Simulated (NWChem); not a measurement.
**C2H3OSi− (SMILES C#C[SiH-]O): levels of theory compared**

Wanted: a comparison of 4 runs (HF/STO-3G, HF/3-21G, B3LYP/6-31G*) of C2H3OSi−. 

The results are computed with NWChem 7.3.0.

## Step 1: The molecule

C2H3OSi−: 7 atoms, total charge -1, spin state singlet. SMILES: `C#C[SiH-]O`. The coordinates come from a GFN2-xTB relaxation. This is one conformer, not always the lowest.

Bond lengths: C1–C2 1.210 Å, C2–Si3 1.877 Å, Si3–O4 1.707 Å, C1–H5 1.062 Å, Si3–H6 1.545 Å, O4–H7 0.960 Å. Angles: C1–C2–Si3 163.0°, C2–Si3–O4 104.5°, C2–C1–H5 177.0°, C2–Si3–H6 96.7°, O4–Si3–H6 101.0°, Si3–O4–H7 115.9°.

## Step 2: Energy and forces at HF/STO-3G (run 1)

c2h3osi.nw reads:

```
start c2h3osi
title "C2H3OSi gradient"
memory 2200 mb
charge -1

geometry units angstrom noautosym nocenter noautoz
  C        0.278280      -1.900130       0.555930
  C        0.051020      -0.720690       0.409490
  Si      -0.812320       0.943300       0.315570
  O       -0.622890       1.433570      -1.308500
  H        0.532100      -2.924350       0.678900
  H        0.301610       1.764520       1.003210
  H        0.272210       1.403770      -1.654600
end

basis "ao basis" spherical bse
  C library STO-3G
  Si library STO-3G
  O library STO-3G
  H library STO-3G
end

scf
  singlet
  rhf
  thresh 1e-08
  maxiter 80
  print medium
end

task scf gradient
```

Run with:

```sh
$ nwchem c2h3osi.nw > c2h3osi.out
```

What it wrote:

```text
[...]
  functions       =    27
[...]
  wavefunction    = RHF
[...]
         Total SCF energy =   -435.744364268404
      One-electron energy =   -873.890667864621
      Two-electron energy =    308.476945927705
 Nuclear repulsion energy =    129.669357668512
        Time for solution =      0.8s
[...]
                         RHF ENERGY GRADIENTS
    atom               coordinates                        gradient
                 x          y          z           x          y          z
   1 C       0.525873  -3.590725   1.050555    0.008152  -0.075123   0.009552
   2 C       0.096414  -1.361907   0.773824   -0.021383   0.087679  -0.003252
   3 Si     -1.535062   1.782579   0.596341    0.009776  -0.028817  -0.039446
   4 O      -1.177091   2.709054  -2.472706    0.030210  -0.003575   0.004284
   5 H       1.005523  -5.526220   1.282935    0.001153  -0.002454  -0.000003
   6 H       0.569960   3.334459   1.895792    0.012815   0.018890   0.021421
   7 H       0.514402   2.652741  -3.126741   -0.040724   0.003401   0.007444
[...]
```

Run time: 1.6 s. Hardware: 1 thread of Intel Xeon 6975P-C (Granite Rapids), shared host; peak memory 0.094 GiB.

## Step 3: Energy and gradient at HF/3-21G (run 2)

m1.nw reads:

```
start m1
title "C2H3OSi"
memory 2200 mb
charge -1

geometry units angstrom noautosym nocenter noautoz
C     0.278280   -1.900130    0.555930
C     0.051020   -0.720690    0.409490
Si   -0.812320    0.943300    0.315570
O    -0.622890    1.433570   -1.308500
H     0.532100   -2.924350    0.678900
H     0.301610    1.764520    1.003210
H     0.272210    1.403770   -1.654600
end

basis spherical bse
C library 3-21G
Si library 3-21G
O library 3-21G
H library 3-21G
end

scf
thresh 1e-08
maxiter 80
noprint "final vectors analysis"
end

task scf gradient
```

Run with:

```sh
$ nwchem m1.nw > m1.out
```

What it wrote:

```text
[...]
  functions       =    46
[...]
  wavefunction    = RHF
[...]
         Total SCF energy =   -438.856363164632
      One-electron energy =   -871.574577764032
      Two-electron energy =    303.048856930888
 Nuclear repulsion energy =    129.669357668512
        Time for solution =      1.0s
[...]
                         RHF ENERGY GRADIENTS
    atom               coordinates                        gradient
                 x          y          z           x          y          z
   1 C       0.525873  -3.590725   1.050555   -0.012589  -0.002397   0.001802
   2 C       0.096414  -1.361907   0.773824   -0.003688   0.040310  -0.001517
   3 Si     -1.535062   1.782579   0.596341    0.028333  -0.023880  -0.024898
   4 O      -1.177091   2.709054  -2.472706   -0.003769  -0.002597   0.019305
   5 H       1.005523  -5.526220   1.282935    0.003899  -0.008828   0.000720
   6 H       0.569960   3.334459   1.895792   -0.006758  -0.001403  -0.001571
   7 H       0.514402   2.652741  -3.126741   -0.005427  -0.001205   0.006160
[...]
```

It took 1.9 s on 1 thread of Intel Xeon 6975P-C (Granite Rapids), shared host; peak memory 0.099 GiB.

Run 3 isn't shown in full; the table further down has it.

## Step 4: Energy and forces at B3LYP/6-31G(d) (Cartesian functions) (run 4)

job.nw reads:

```
start job
memory total 2200 mb
charge -1

geometry units angstroms noautosym nocenter noautoz
 C        0.278280      -1.900130       0.555930
 C        0.051020      -0.720690       0.409490
 Si      -0.812320       0.943300       0.315570
 O       -0.622890       1.433570      -1.308500
 H        0.532100      -2.924350       0.678900
 H        0.301610       1.764520       1.003210
 H        0.272210       1.403770      -1.654600
end

basis "ao basis"
 * library 6-31G*
end

dft
 xc b3lyp
 grid xfine
 convergence energy 1e-08
 iterations 100
 mulliken
end

task dft gradient
```

Run with:

```sh
$ nwchem job.nw > job.out
```

What it wrote:

```text
[...]
          Wavefunction type:  closed shell.
          No. of atoms     :     7
          No. of electrons :    38
[...]
          Charge           :    -1
          Spin multiplicity:     1
[...]
          AO basis - number of functions:    70
[...]
              XC Information
              --------------
                         B3LYP Method XC Potential
                     Hartree-Fock (Exact) Exchange  0.200
                        Slater Exchange Functional  0.800 local
                    Becke 1988 Exchange Functional  0.720 non-local
              Lee-Yang-Parr Correlation Functional  0.810
                  VWN I RPA Correlation Functional  0.190 local
[...]
 d= 0,ls=0.0,diis     1   -442.5958845022 -5.72D+02  2.41D-02  6.78D-01     1.7
[...]
 d= 0,ls=0.0,diis    10   -442.6878952569 -8.87D-09  1.21D-06  3.45D-09    15.3
         Total DFT energy =     -442.687895256881
      One electron energy =     -875.006770030026
           Coulomb energy =      344.348943697428
    Exchange-Corr. energy =      -41.699426592794
 Nuclear repulsion energy =      129.669357668512
[...]
      Total Density - Mulliken Population Analysis
     ---------------------------------------------
    Atom       Charge   Shell Charges
 -----------   ------   -------------------------------------------------------
    1 C    6     6.30   1.99  0.70  2.02  0.57  1.03 -0.01
    2 C    6     6.16   1.99  0.73  1.92  0.78  0.75 -0.01
    3 Si  14    14.01   2.00  1.99  5.96  1.08  1.58  0.50  0.77  0.13
    4 O    8     8.76   1.99  0.90  2.93  0.94  1.97  0.03
    5 H    1     0.91   0.52  0.39
    6 H    1     1.21   0.51  0.70
    7 H    1     0.65   0.49  0.16
[...]
  wavefunction    = closed shell
                         DFT ENERGY GRADIENTS
    atom               coordinates                        gradient
                 x          y          z           x          y          z
   1 C       0.525873  -3.590725   1.050555   -0.009299   0.030591  -0.003025
   2 C       0.096414  -1.361907   0.773824    0.004057  -0.021543   0.003631
   3 Si     -1.535062   1.782579   0.596341    0.013763  -0.008458  -0.017288
   4 O      -1.177091   2.709054  -2.472706    0.006183  -0.005079   0.018980
   5 H       1.005523  -5.526220   1.282935   -0.001243   0.003249  -0.000425
   6 H       0.569960   3.334459   1.895792   -0.005040  -0.000110  -0.001723
   7 H       0.514402   2.652741  -3.126741   -0.008421   0.001350  -0.000150
[...]
```

Wall time 19 s (1 thread of Intel Xeon 6975P-C (Granite Rapids), shared host); peak memory 0.13 GiB.

## Step 5: The series

```tsv
run	level	iteration cap	module	energy (Eh)	largest force (eV/Å)	wall time
1	HF/STO-3G	80	scf	-435.744364	4.644	1.6 s
2	HF/3-21G	80	scf	-438.856363	2.296	1.9 s
3	B3LYP/6-31G* (spherical functions)	100	dft	-442.682787	1.673	20 s
4	B3LYP/6-31G* (Cartesian functions)	100	dft	-442.687895	1.651	19 s
```

## Step 6: Results

```
                                                    quantity          value
                                         run 4: total energy  -442.68790 Eh
                                          run 4: HOMO energy        0.84 eV
                                          run 4: LUMO energy        5.33 eV
run 4: HOMO–LUMO gap (to an unbound level, set by the basis)        4.49 eV
                             run 4: largest force on an atom     1.651 eV/Å
```

What this shows: In runs 1, 4 the HOMO lies above zero, so the outermost electron may be held by the basis alone. In run 1 the basis is minimal, so the values are rough. All runs together took 42 s, the longest 20 s.
